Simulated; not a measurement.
# Zn3Ge: a trial structure relaxed

Aim: relax a trial structure of Zn3Ge and see where it ends.

Program: an electronic-structure code. Level of theory: DFT PBE, scalar-relativistic, plane waves, PAW. These are calculated values, not measurements.

## Step 1: Starting point

The structure is tetragonal, space group P4/mmm (No. 123). The conventional cell has a = 3.822 Å, b = 3.822 Å, c = 4.388 Å, α = 90.00°, β = 90.00°, γ = 90.00°. Around Zn (site symmetry 4/mmm) lie 2 Ge at 2.19 Å. Zn (site symmetry 4/mmm) is surrounded by 2 Zn at 2.19 Å. Ge (site symmetry 4/mmm) is surrounded by 2 Zn at 2.19 Å.

Structure file:

```
CELL_PARAMETERS angstrom
3.82233 0.00000 0.00000
0.00000 3.82233 0.00000
0.00000 0.00000 4.38831
ATOMIC_POSITIONS crystal
Zn 0.00000 0.00000 0.00000
Zn 0.50000 0.50000 0.00000
Zn 0.50000 0.50000 0.50000
Ge 0.00000 0.00000 0.50000
```

The cell is invented: random cell by space group and Wyckoff sites (P4/mmm, No. 123). Its size is a rough estimate.

## Step 2: The guess as it stands, on a coarse mesh

Input file input.yaml:

```yaml
crystal:
  lattice:
    - [3.82233331, 0.0, 0.0]
    - [0.0, 3.82233331, 0.0]
    - [0.0, 0.0, 4.38831227]
  atoms:
    - { symbol: Zn, position: [0.0, 0.0, 0.0] }
    - { symbol: Zn, position: [0.5, 0.5, 0.0] }
    - { symbol: Zn, position: [0.5, 0.5, 0.5] }
    - { symbol: Ge, position: [0.0, 0.0, 0.5] }
basis:
  ecutwfc: 420
kpoints:
  mp_grid: { grid: [4, 4, 4] }
hamiltonian:
  xc: pbe
scf:
  occupations: { method: gaussian, width: 0.1 }
  lower_state_search: "off"
output:
  forces: true
  stress: true
  eigenvalues: true
```

Run with:

```console
> dft run input.yaml --threads 1 --pin off --max-ram 2560MiB --backend cpu --events-out ev --progress --plain --runs-dir out
```

Output, cut to the lines that bear on the results:

```text
Warning: RAYON_NUM_THREADS=1 ignored (pool sized by the plan → 1); use --threads N
[...]
Pseudopotentials: kind: paw
Pseudopotential: Zn, paw, valence charge 12, recommended cutoff 420 eV (normal), Zn.paw
Pseudopotential: Ge, paw, valence charge 14, recommended cutoff 420 eV (normal), Ge.paw
Functional definition: PBE
[...]
Crystal: 4 atoms, lattice volume = 64.114 Å³
Basis set: ecut = 420 eV, 1255 PW (Γ), exchange–correlation on 54×54×60 points (8 copies of the dense FFT grid, shifted against one another)
Bands: 30, of which v1, the nominal top of the filled ones, is band 25 counted from 1 (24 counted from 0)
Symmetry: 16 space group operations
Space group: P4/mmm (ITA 123), of the structure as read, at distance tolerance 4.0e-5 Å
k-points: 18 of 64
[...]
SCF iter   1: F=—  HF=-14249.840957 eV  |F-HF|=—  |Δ(HF+E_count)|=         —  Δρ=2.94e-3  dr2=1.07e-2  ethr=1.77e-3  ⟨swp⟩=5.6  Hψ=2388  notcnv=0
[...]
SCF iter   9: F=-14249.837088 eV  HF=-14249.837088 eV  |F-HF|=7.58e-9  |Δ(HF+E_count)|=   4.47e-8  Δρ=7.46e-6  dr2=3.36e-8  ethr=2.00e-10  ⟨swp⟩=6.7  Hψ=2404  notcnv=0
[...]
SCF converged after 9 iterations
Free energy (F): -14249.837088 eV
[...]
E sigma→0 (E₀):  -14249.833108 eV
Entropy (-TS):   -0.007960 eV (-1.990 meV/atom)
Fermi energy:    10.871341 eV
[...]
--- Forces (eV/Å), atoms counted from 1 ---
  atom   1  Zn    -0.00000000    -0.00000000     0.00000000
  atom   2  Zn    -0.00000000    -0.00000000    -0.00000000
  atom   3  Zn     0.00000000    -0.00000000    -0.00000000
  atom   4  Ge     0.00000000    -0.00000000     0.00000000
[...]
--- Stress (GPa, compression-positive) ---
        6.120171       0.000000       0.000000
        0.000000       6.120171      -0.000000
        0.000000      -0.000000      49.502054
  P = ⅓ Tr σ = 20.5808 GPa (205.808 kbar)
--- Band table (eV; the first three rows and the last of 18) ---
[...]
```

Run time: 2.7 s. Hardware: 1 thread of Arm Neoverse V1, shared host; peak memory 0.32 GiB.

From the probe: pressure 20.6 GPa, largest force 0.00 eV/Å, gap on this mesh none (metal). A cheap, loose relaxation comes first.

## Step 3: A loose first relaxation

input.yaml: that of step 2 with these lines changed.

```diff
@@ -23 +23,6 @@
   eigenvalues: true
+relax:
+  adjacent_minimum: "off"
+  f_tol: 0.04
+  max_steps: 70
+  cell: { stress_tol: 0.4 }
```

Run with:

```console
> dft run input.yaml --threads 1 --pin off --max-ram 2560MiB --backend cpu --events-out ev --progress --plain --runs-dir out
```

Output:

```text
Warning: RAYON_NUM_THREADS=1 ignored (pool sized by the plan → 1); use --threads N
Engine: dft, aarch64-unknown-linux-gnu
Pseudopotentials: kind: paw
Pseudopotential: Zn, paw, valence charge 12, recommended cutoff 420 eV (normal), Zn.paw
Pseudopotential: Ge, paw, valence charge 14, recommended cutoff 420 eV (normal), Ge.paw
Functional definition: PBE
  parameter kappa = 0.804
  parameter beta = 0.06672455060314922
  exchange = pbe_x(kappa = kappa, mu = beta*pi^2/3)
  correlation = pbe_c(beta = beta)
Crystal: 4 atoms, lattice volume = 64.114 Å³
Basis set: ecut = 420 eV, 1255 PW (Γ), exchange–correlation on 54×54×60 points (8 copies of the dense FFT grid, shifted against one another)
Bands: 30, of which v1, the nominal top of the filled ones, is band 25 counted from 1 (24 counted from 0)
Symmetry: 16 space group operations
Space group: P4/mmm (ITA 123), of the structure as read, at distance tolerance 4.0e-5 Å
k-points: 18 of 64
Non-local potential: Zn, projectors of the file, l = 0: 2, l = 1: 2, l = 2: 3, l = 3: 1
Non-local potential: Ge, projectors of the file, l = 0: 2, l = 1: 2, l = 2: 3, l = 3: 1
PAW form: soft (Blöchl's): semilocal exchange-correlation on the pseudo side does not see the compensation charge
PAW one-centre angular grid: Zn, 590 points (default); XC on 64 Gauss nodes
PAW one-centre angular grid: Ge, 590 points (default); XC on 64 Gauss nodes
Initial density: superposition of atomic densities (neutral atoms: chi_scale 0, normalization atom), corrected by the library's trained network
Initial wavefunctions: pseudopotential atomic-orbital guess
Functional: x = pbe(κ = 0.804, μ = 0.2195149727645171), c = pbe(β = 0.06672455060314922)
SCF iter   1: F=—  HF=-14249.840957 eV  |F-HF|=—  |Δ(HF+E_count)|=         —  Δρ=2.94e-3  dr2=1.07e-2  ethr=1.77e-3  ⟨swp⟩=5.6  Hψ=2388  notcnv=0
preconditioner: auto → Kerker (q_TF=auto, 2.618 Å⁻¹)  [metal: Δε(μ)=0.196 eV  Ē_g=14.172 eV  σ=0.100 eV  W_gap=0.50  n_scr=18 (ndim 8)  ℏωp=32.8 eV  f_vac=0.000  D(μ)=1.46/eV (n_scr^D=6)]
SCF iter   2: F=—  HF=-14249.838672 eV  |F-HF|=—  |Δ(HF+E_count)|=   2.29e-3  Δρ=1.72e-3  dr2=4.59e-3  ethr=2.14e-5  ⟨swp⟩=2.0  Hψ=970  notcnv=0
SCF iter   3: F=—  HF=-14249.837805 eV  |F-HF|=—  |Δ(HF+E_count)|=   8.66e-4  Δρ=1.42e-3  dr2=1.89e-3  ethr=9.18e-6  ⟨swp⟩=2.0  Hψ=856  notcnv=0
SCF iter   4: F=—  HF=-14249.837071 eV  |F-HF|=—  |Δ(HF+E_count)|=   7.34e-4  Δρ=3.39e-4  dr2=5.13e-5  ethr=3.77e-6  ⟨swp⟩=2.0  Hψ=874  notcnv=0
SCF iter   5: F=—  HF=-14249.837094 eV  |F-HF|=—  |Δ(HF+E_count)|=   2.34e-5  Δρ=1.53e-4  dr2=1.66e-5  ethr=1.03e-7  ⟨swp⟩=2.0  Hψ=973  notcnv=0
SCF iter   6: F=—  HF=-14249.837089 eV  |F-HF|=—  |Δ(HF+E_count)|=   5.51e-6  Δρ=7.94e-5  dr2=4.02e-6  ethr=3.32e-8  ⟨swp⟩=2.0  Hψ=971  notcnv=0
SCF iter   7: F=—  HF=-14249.837089 eV  |F-HF|=—  |Δ(HF+E_count)|=   9.01e-8  Δρ=5.51e-5  dr2=1.18e-6  ethr=8.04e-9  ⟨swp⟩=2.0  Hψ=978  notcnv=0
SCF iter   8: F=—  HF=-14249.837088 eV  |F-HF|=—  |Δ(HF+E_count)|=   7.68e-7  Δρ=2.45e-5  dr2=2.63e-7  ethr=2.35e-9  ⟨swp⟩=2.0  Hψ=977  notcnv=0
SCF iter   9: F=-14249.837088 eV  HF=-14249.837088 eV  |F-HF|=7.59e-9  |Δ(HF+E_count)|=   4.48e-8  Δρ=7.46e-6  dr2=3.37e-8  ethr=2.00e-10  ⟨swp⟩=6.7  Hψ=2404  notcnv=0
SCF 1 converged in 9 iterations: F = -14249.837088 eV  dr2 = 3.37e-8
relax step   1: F+E_penalty+E_count = -14249.83708790 eV  Δ(F+E_penalty+E_count) = +0.000e0 eV  max|allowed force component| = 3.096e-28 eV/Å  Δτ_max = 0.0000 Å  P = +20.581 GPa  Ω = 64.114 Å³  (9 SCF iters, dr2 threshold 1.00e-7 eV, accepted)
Crystal: 4 atoms, lattice volume = 69.851 Å³
Basis set: ecut = 420 eV, 1343 PW (Γ), exchange–correlation on 54×54×60 points (8 copies of the dense FFT grid, shifted against one another)
Initial density: handed on by an earlier stage of this run
Initial wavefunctions: those handed on with the density
iter 1 solved again at ethr=8.47e-5 eV; its pass at ethr=3.10e-3 eV (dr2=4.23e-2 eV) is discarded
SCF iter   1: F=—  HF=-14250.623597 eV  |F-HF|=—  |Δ(HF+E_count)|=         —  Δρ=9.09e-3  dr2=4.33e-2  ethr=8.47e-5  ⟨swp⟩=1.3  Hψ=3096  notcnv=0
preconditioner: auto → Resta (q_TF=auto, 2.580 Å⁻¹)  ε∞=6.2  [insulator: Δε(μ)=0.153 eV  Ē_g=13.764 eV  σ=0.100 eV  W_gap=0.70  n_scr=18 (ndim 8)  ℏωp=31.4 eV  f_vac=0.000  D(μ)=1.22/eV (n_scr^D=6)  ε∞_Penn≈6.2]
SCF iter   2: F=—  HF=-14250.613982 eV  |F-HF|=—  |Δ(HF+E_count)|=   9.61e-3  Δρ=2.81e-3  dr2=4.73e-3  ethr=8.47e-5  ⟨swp⟩=2.0  Hψ=939  notcnv=0
SCF iter   3: F=—  HF=-14250.611441 eV  |F-HF|=—  |Δ(HF+E_count)|=   2.54e-3  Δρ=2.30e-3  dr2=3.43e-3  ethr=9.46e-6  ⟨swp⟩=2.0  Hψ=984  notcnv=0
SCF iter   4: F=—  HF=-14250.610527 eV  |F-HF|=—  |Δ(HF+E_count)|=   9.14e-4  Δρ=6.37e-4  dr2=1.73e-4  ethr=6.86e-6  ⟨swp⟩=2.2  Hψ=831  notcnv=0
SCF iter   5: F=—  HF=-14250.610713 eV  |F-HF|=—  |Δ(HF+E_count)|=   1.86e-4  Δρ=3.35e-4  dr2=4.66e-5  ethr=3.45e-7  ⟨swp⟩=2.0  Hψ=912  notcnv=0
SCF iter   6: F=—  HF=-14250.610686 eV  |F-HF|=—  |Δ(HF+E_count)|=   2.74e-5  Δρ=7.28e-5  dr2=3.50e-6  ethr=9.31e-8  ⟨swp⟩=2.3  Hψ=1012  notcnv=0
SCF iter   7: F=—  HF=-14250.610687 eV  |F-HF|=—  |Δ(HF+E_count)|=   1.52e-6  Δρ=3.70e-5  dr2=4.99e-7  ethr=7.00e-9  ⟨swp⟩=2.0  Hψ=963  notcnv=0
SCF iter   8: F=-14250.610687 eV  HF=-14250.610688 eV  |F-HF|=3.30e-8  |Δ(HF+E_count)|=   2.26e-7  Δρ=1.35e-5  dr2=8.19e-8  ethr=8.00e-10  ⟨swp⟩=7.4  Hψ=2594  notcnv=0
SCF 2 converged in 8 iterations: F = -14250.610687 eV  dr2 = 8.19e-8
relax step   2: F+E_penalty+E_count = -14250.61068750 eV  Δ(F+E_penalty+E_count) = -7.736e-1 eV  max|allowed force component| = 4.161e-29 eV/Å  Δτ_max = 0.0000 Å  P = +9.329 GPa  Ω = 69.851 Å³  energy of the carried Pulay correction = -3.369e-3 eV  (8 SCF iters, dr2 threshold 4.00e-7 eV, accepted)
Crystal: 4 atoms, lattice volume = 73.120 Å³
Basis set: ecut = 420 eV, 1449 PW (Γ), exchange–correlation on 54×54×60 points (8 copies of the dense FFT grid, shifted against one another)
iter 1 solved again at ethr=4.53e-5 eV; its pass at ethr=3.10e-3 eV (dr2=2.26e-2 eV) is discarded
SCF iter   1: F=—  HF=-14250.948251 eV  |F-HF|=—  |Δ(HF+E_count)|=         —  Δρ=6.43e-3  dr2=2.35e-2  ethr=4.53e-5  ⟨swp⟩=1.3  Hψ=3157  notcnv=0
preconditioner: auto → Resta (q_TF=auto, 2.561 Å⁻¹)  ε∞=6.2  [insulator: Δε(μ)=0.134 eV  Ē_g=13.431 eV  σ=0.100 eV  W_gap=0.54  n_scr=18 (ndim 8)  ℏωp=30.7 eV  f_vac=0.000  D(μ)=1.29/eV (n_scr^D=6)  ε∞_Penn≈6.2]
SCF iter   2: F=—  HF=-14250.943198 eV  |F-HF|=—  |Δ(HF+E_count)|=   5.05e-3  Δρ=2.36e-3  dr2=5.20e-3  ethr=4.53e-5  ⟨swp⟩=2.0  Hψ=810  notcnv=0
SCF iter   3: F=—  HF=-14250.941481 eV  |F-HF|=—  |Δ(HF+E_count)|=   1.72e-3  Δρ=1.89e-3  dr2=2.24e-3  ethr=1.04e-5  ⟨swp⟩=2.0  Hψ=880  notcnv=0
SCF iter   4: F=—  HF=-14250.940728 eV  |F-HF|=—  |Δ(HF+E_count)|=   7.53e-4  Δρ=4.05e-4  dr2=8.81e-5  ethr=4.48e-6  ⟨swp⟩=2.0  Hψ=883  notcnv=0
SCF iter   5: F=—  HF=-14250.940787 eV  |F-HF|=—  |Δ(HF+E_count)|=   5.88e-5  Δρ=1.55e-4  dr2=1.17e-5  ethr=1.76e-7  ⟨swp⟩=2.0  Hψ=1026  notcnv=0
SCF iter   6: F=—  HF=-14250.940779 eV  |F-HF|=—  |Δ(HF+E_count)|=   7.57e-6  Δρ=4.80e-5  dr2=1.54e-6  ethr=2.34e-8  ⟨swp⟩=2.0  Hψ=987  notcnv=0
SCF iter   7: F=—  HF=-14250.940780 eV  |F-HF|=—  |Δ(HF+E_count)|=   6.61e-7  Δρ=3.07e-5  dr2=4.03e-7  ethr=8.00e-10  ⟨swp⟩=7.1  Hψ=2804  notcnv=0
SCF iter   8: F=-14250.940780 eV  HF=-14250.940780 eV  |F-HF|=1.61e-8  |Δ(HF+E_count)|=   1.67e-8  Δρ=1.24e-5  dr2=8.50e-8  ethr=8.00e-10  ⟨swp⟩=5.2  Hψ=2214  notcnv=0
SCF 3 converged in 8 iterations: F = -14250.940780 eV  dr2 = 8.50e-8
relax step   3: F+E_penalty+E_count = -14250.94078003 eV  Δ(F+E_penalty+E_count) = -3.301e-1 eV  max|allowed force component| = 4.990e-29 eV/Å  Δτ_max = 0.0000 Å  P = +3.563 GPa  Ω = 73.120 Å³  energy of the carried Pulay correction = -5.226e-3 eV  (8 SCF iters, dr2 threshold 4.00e-7 eV, accepted)
[... 13 lines left out ...]
relax step   4: F+E_penalty+E_count = -14251.00556292 eV  Δ(F+E_penalty+E_count) = -6.478e-2 eV  max|allowed force component| = 3.806e-29 eV/Å  Δτ_max = 0.0000 Å  P = -1.267 GPa  Ω = 77.491 Å³  energy of the carried Pulay correction = -7.537e-3 eV  (8 SCF iters, dr2 threshold 4.00e-7 eV, accepted)
[... 10 lines left out ...]
relax step   5: F+E_penalty+E_count = -14251.01383667 eV  Δ(F+E_penalty+E_count) = -8.274e-3 eV  max|allowed force component| = 2.544e-29 eV/Å  Δτ_max = 0.0000 Å  P = -0.394 GPa  Ω = 76.169 Å³  energy of the carried Pulay correction = -6.879e-3 eV  (5 SCF iters, dr2 threshold 4.00e-7 eV, accepted)
[... 11 lines left out ...]
relax step   6: F+E_penalty+E_count = -14251.01772313 eV  Δ(F+E_penalty+E_count) = -3.886e-3 eV  max|allowed force component| = 1.124e-29 eV/Å  Δτ_max = 0.0000 Å  P = +0.157 GPa  Ω = 75.141 Å³  energy of the carried Pulay correction = -6.374e-3 eV  (6 SCF iters, dr2 threshold 4.00e-7 eV, accepted)
[... 8 lines left out ...]
relax step   7: F+E_penalty+E_count = -14251.01813390 eV  Δ(F+E_penalty+E_count) = -4.108e-4 eV  max|allowed force component| = 6.212e-30 eV/Å  Δτ_max = 0.0000 Å  P = +0.014 GPa  Ω = 75.193 Å³  energy of the carried Pulay correction = -6.411e-3 eV  (4 SCF iters, dr2 threshold 4.00e-7 eV, accepted)
[... 14 lines left out ...]
relax step   8: F+E_penalty+E_count = -14251.03879824 eV  Δ(F+E_penalty+E_count) = -2.066e-2 eV  max|allowed force component| = 6.274e-30 eV/Å  Δτ_max = 0.0000 Å  P = +0.411 GPa  Ω = 75.193 Å³  stress off target by 9.76e-1 GPa  SCF on the basis re-selected at this cell (its energy is not comparable with the rows above)  (9 SCF iters)
[... 11 lines left out ...]
relax step   9: F+E_penalty+E_count = -14251.04002844 eV  Δ(F+E_penalty+E_count) = -1.230e-3 eV  max|allowed force component| = 7.691e-30 eV/Å  Δτ_max = 0.0000 Å  P = +0.126 GPa  Ω = 75.506 Å³  energy of the carried Pulay correction = -1.286e-4 eV  (5 SCF iters, dr2 threshold 4.00e-7 eV, accepted)
iter 1 solved again at ethr=7.91e-8 eV; its pass at ethr=3.10e-3 eV (dr2=3.95e-5 eV) is discarded
SCF iter   1: F=—  HF=-14251.038972 eV  |F-HF|=—  |Δ(HF+E_count)|=         —  Δρ=4.32e-4  dr2=3.00e-6  ethr=7.91e-8  ⟨swp⟩=2.4  Hψ=3560  notcnv=0
preconditioner: auto → Resta (q_TF=auto, 2.547 Å⁻¹)  ε∞=6.3  [insulator: Δε(μ)=0.174 eV  Ē_g=13.160 eV  σ=0.100 eV  W_gap=0.71  n_scr=20 (ndim 8)  ℏωp=30.2 eV  f_vac=0.000  D(μ)=1.43/eV (n_scr^D=6)  ε∞_Penn≈6.3]
SCF iter   2: F=—  HF=-14251.039875 eV  |F-HF|=—  |Δ(HF+E_count)|=   9.03e-4  Δρ=2.19e-4  dr2=7.89e-7  ethr=6.01e-9  ⟨swp⟩=2.0  Hψ=986  notcnv=0
SCF iter   3: F=—  HF=-14251.040157 eV  |F-HF|=—  |Δ(HF+E_count)|=   2.82e-4  Δρ=2.73e-5  dr2=7.75e-8  ethr=1.58e-9  ⟨swp⟩=2.0  Hψ=864  notcnv=0
SCF iter   4: F=—  HF=-14251.040160 eV  |F-HF|=—  |Δ(HF+E_count)|=   3.38e-6  Δρ=3.39e-6  dr2=4.19e-9  ethr=1.55e-10  ⟨swp⟩=2.0  Hψ=983  notcnv=0
SCF iter   5: F=-14251.040160 eV  HF=-14251.040160 eV  |F-HF|=1.30e-9  |Δ(HF+E_count)|=   1.44e-8  Δρ=9.68e-7  dr2=6.02e-10  ethr=5.12e-12  ⟨swp⟩=4.2  Hψ=2004  notcnv=0
SCF 10 converged in 5 iterations: F = -14251.040160 eV  dr2 = 6.02e-10
relax step  10: F+E_penalty+E_count = -14251.04016028 eV  Δ(F+E_penalty+E_count) = -1.318e-4 eV  max|allowed force component| = 4.832e-30 eV/Å  Δτ_max = 0.0000 Å  P = +0.123 GPa  Ω = 75.506 Å³  stress off target by 2.16e-1 GPa  SCF on the basis re-selected at this cell (its energy is not comparable with the rows above)  (5 SCF iters)
basis re-selected at this cell: Δ(F+E_penalty+E_count) = -1.318e-4 eV, ΔP = -0.003 GPa vs the last step (what re-selecting the basis moved, of the pressure what is left beyond the Pulay correction that the steps carried, after the strain that the cell walked since its last selection, with what the two solves' SCF thresholds leave and, on support functions, any second-order correction that the steps lacked; it is no measure of the basis error at this ecutwfc). This SCF's stress stands 2.16e-1 GPa from its target on what of the cell is left free (relax.cell.stress_tol is 4.00e-1 GPa) and its largest allowed force component is 4.83e-30 eV/Å (relax.f_tol is 4.00e-2 eV/Å): within both
SCF converged after 5 iterations
Free energy (F): -14251.040160 eV
Harris-Foulkes:  -14251.040160 eV  (|F-HF|=1.30e-9)
Internal energy: -14251.033013 eV  (E = F + TS)
E sigma→0 (E₀):  -14251.036587 eV
Entropy (-TS):   -0.007147 eV (-1.787 meV/atom)
Fermi energy:    8.726389 eV
--- Per-component energies (eV) ---
  E_band       = -69.535326
  E_kinetic    = 501.191030
  E_local      = -7334.474872  (includes V_loc(G=0)·N_el)
  E_nonlocal   = 2247.462247
  E_hartree    = 3108.981684
  E_xc         = -486.856440
  E_vxc        = -219.602115  (∫ρ·V_xc dr)
  E_paw        = -7490.824432  (= ΣΔE_a)
  E_vpaw       = -1482.074326  (= ΣTr[D̂ρ^β])
  E_aug_tail   = -0.000715  (compensation charges beyond the density's cutoff)
  E_ewald      = -4796.511515
  E_smearing   = -0.007147  (= −TS)
  E_closure    = 0.000000  (closes the sum)
  Σ components = -14251.040160   (vs F -14251.040160, Δ=0.00e0)
--- Forces (eV/Å), atoms counted from 1 ---
  atom   1  Zn     0.00000000     0.00000000     0.00000000
  atom   2  Zn     0.00000000    -0.00000000     0.00000000
  atom   3  Zn     0.00000000     0.00000000     0.00000000
  atom   4  Ge     0.00000000    -0.00000000     0.00000000
  max |Σ_I F_I| component: 1.85e-29 eV/Å
--- Stress (GPa, compression-positive) ---
        0.076482      -0.000000      -0.000000
       -0.000000       0.076482      -0.000000
       -0.000000      -0.000000       0.216036
  P = ⅓ Tr σ = 0.1230 GPa (1.230 kbar)
--- Band table (eV; the first three rows and the last of 18) ---
  k-point 0: bands = ["-15.9009", "-15.8965", "-15.8940", "-15.8715", "-15.8715", "-1.9163", "0.8135", "0.9718", "0.9808", "1.0613", "1.1904", "1.1904", "1.5398", "1.5566", "1.5566", "1.5782", "1.8930", "1.9092", "1.9331", "1.9331", "2.1088", "4.9471", "5.1620", "8.1474", "8.1474", "8.3542", "11.9976", "13.0519", "13.0519", "13.5488"]
  k-point 1: bands = ["-15.9009", "-15.8950", "-15.8940", "-15.8714", "-15.8714", "-1.6399", "0.9664", "0.9840", "0.9967", "1.0709", "1.2452", "1.2452", "1.5317", "1.5561", "1.5561", "1.5751", "1.6772", "1.8454", "1.8454", "1.8920", "2.1085", "2.6290", "7.7293", "8.4966", "8.4966", "9.0366", "11.0186", "12.0647", "12.0647", "13.8166"]
  k-point 2: bands = ["-15.9009", "-15.8940", "-15.8934", "-15.8713", "-15.8713", "-1.2391", "0.9221", "0.9872", "1.0809", "1.1369", "1.3130", "1.3130", "1.4582", "1.5232", "1.5720", "1.5760", "1.5760", "1.5996", "1.7250", "1.7250", "1.8910", "2.1083", "8.2761", "9.0157", "9.0157", "9.9537", "11.0929", "11.0929", "12.9122", "12.9757"]
  k-point 17: bands = ["-15.9062", "-15.8889", "-15.8821", "-15.8733", "-15.8733", "0.1538", "1.0905", "1.1045", "1.1573", "1.1573", "1.3835", "1.4536", "1.5147", "1.5147", "1.5406", "1.5850", "1.6903", "1.7114", "1.7555", "1.7555", "2.6433", "5.4426", "5.7205", "6.0035", "6.0035", "6.3350", "7.4508", "7.4508", "15.1808", "15.9526"]
--- Relaxed structure (8 steps of the walk, 8 accepted, 2 SCFs on fresh bases) ---
  F+E_penalty+E_count = -14251.04016028 eV   max|allowed force component| = 4.832e-30 eV/Å   (the final SCF, on the basis selected at the relaxed cell)
  cell:  # Å, volume = 75.5059 Å³
    - [3.8644309664109175, -4.36831998263803e-34, -1.6047813526543218e-32]
    - [6.667435762973836e-34, 3.8644309664109175, -2.7589389364029667e-34]
    - [-1.9268700056920357e-32, -3.1674594036902264e-34, 5.056032477994491]
  atoms:
    - { symbol: Zn, position: [-1.6737678310977412e-33, 2.4327105353207994e-34, 5.485964266813776e-35] }
    - { symbol: Zn, position: [0.5, 0.5, -5.485964266813735e-35] }
    - { symbol: Zn, position: [0.5, 0.5, 0.49999999999999994] }
    - { symbol: Ge, position: [1.76036917701531e-33, 2.2909992420011414e-34, 0.49999999999999994] }
```

Run time: 26 s. Hardware: 1 thread of Arm Neoverse V1, shared host; peak memory 0.35 GiB.

The steps of the relaxation:

| step | energy from step 1 (eV/cell) | largest force component (eV/Å) | pressure (GPa) | volume (Å³) |
| --- | --- | --- | --- | --- |
| 1 | 0.0000 | 0.0000 | 20.58 | 64.11 |
| 2 | -0.7736 | 0.0000 | 9.33 | 69.85 |
| 3 | -1.1037 | 0.0000 | 3.56 | 73.12 |
| 4 | -1.1685 | 0.0000 | -1.27 | 77.49 |
| 5 | -1.1767 | 0.0000 | -0.39 | 76.17 |
| 6 | -1.1806 | 0.0000 | 0.16 | 75.14 |
| 7 | -1.1810 | 0.0000 | 0.01 | 75.19 |
| 8 | -1.2017 | 0.0000 | 0.41 | 75.19 |
| 9 | -1.2029 | 0.0000 | 0.13 | 75.51 |
| 10 | -1.2031 | 0.0000 | 0.12 | 75.51 |

Step 1 is the start. Steps 8, 10 each repeat the geometry before them on a plane-wave basis chosen anew, so the energy can jump there without any move.

|  | before | after | change |
| --- | --- | --- | --- |
| a (Å) | 3.822 | 3.864 | +1.1 % |
| b (Å) | 3.822 | 3.864 | +1.1 % |
| c (Å) | 4.388 | 5.056 | +15.2 % |
| volume (Å³/atom) | 16.03 | 18.88 | +17.8 % |
| shortest distance (Å) | 2.194 | 2.528 | +15.2 % |
| space group (0.01 Å) | P4/mmm | P4/mmm | same |

Forces and stress were held to the start's 16 operations: a distortion of lower symmetry was not tested.

(Part 1 of 2 ends here.)
